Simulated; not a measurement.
# ScNbO3: the cost of one run

Program: an electronic-structure code. Level of theory: DFT PBE, scalar-relativistic, plane waves, PAW. These are calculated values, not measurements.

2 further runs of the same task are left out: 1 that didn't finish, 1 set aside as unsound or not needed.

## 1. The structure to begin with

The structure is hexagonal, space group P6/mmm (No. 191). Conventional cell: a = 3.552 Å, b = 3.552 Å, c = 6.963 Å, α = 90.00°, β = 90.00°, γ = 120.00°. Sc (site symmetry 6/mmm) has 6 O at 1.78 Å as nearest neighbours. Around Nb (site symmetry 6/mmm) lie 2 Sc at 3.48 Å and 6 Nb at 3.55 Å and 12 O at 3.91 Å. Around O (site symmetry mmm) lie 2 Sc at 1.78 Å and 4 O at 1.78 Å.

Coordinates:

```cif
data_structure
_symmetry_space_group_name_H-M 'P 1'
_symmetry_Int_Tables_number 1
_cell_length_a 3.5524
_cell_length_b 3.5524
_cell_length_c 6.9631
_cell_angle_alpha 90.000
_cell_angle_beta 90.000
_cell_angle_gamma 120.000
_cell_volume 76.10
loop_
_atom_site_label
_atom_site_type_symbol
_atom_site_fract_x
_atom_site_fract_y
_atom_site_fract_z
_atom_site_occupancy
Sc1 Sc 0.00000 0.00000 0.50000 1
Nb1 Nb 0.00000 0.00000 0.00000 1
O1 O 0.50000 0.00000 0.50000 1
O2 O 0.00000 0.50000 0.50000 1
O3 O 0.50000 0.50000 0.50000 1
```

Recipe of the guess: random cell by space group and Wyckoff sites (P6/mmm, No. 191). Lengths come from tabulated atomic sizes and are only a guess.

## 2. Probe: one point on a coarse mesh

Input file input.yaml:

```yaml
crystal:
  lattice:
    - [3.55237556, 0.0, 0.0]
    - [-1.77618778, 3.07644748, 0.0]
    - [0.0, 0.0, 6.96307859]
  atoms:
    - { symbol: Sc, position: [0.0, 0.0, 0.5] }
    - { symbol: Nb, position: [0.0, 0.0, 0.0] }
    - { symbol: O, position: [0.5, 0.0, 0.5] }
    - { symbol: O, position: [0.0, 0.5, 0.5] }
    - { symbol: O, position: [0.5, 0.5, 0.5] }
basis:
  ecutwfc: 420
kpoints:
  mp_grid: { grid: [6, 6, 4] }
hamiltonian:
  xc: pbe
scf:
  occupations: { method: gaussian, width: 0.1 }
  lower_state_search: "off"
output:
  forces: true
  stress: true
  eigenvalues: true
```

Started as:

```sh
> dft run input.yaml --threads 1 --pin off --max-ram 2560MiB --backend cpu --events-out ev --progress --plain --runs-dir out
```

What time and memory should one allow on 1 thread of Arm Neoverse V1, shared host?

About 2.9 s, with a peak of 0.36 GiB.
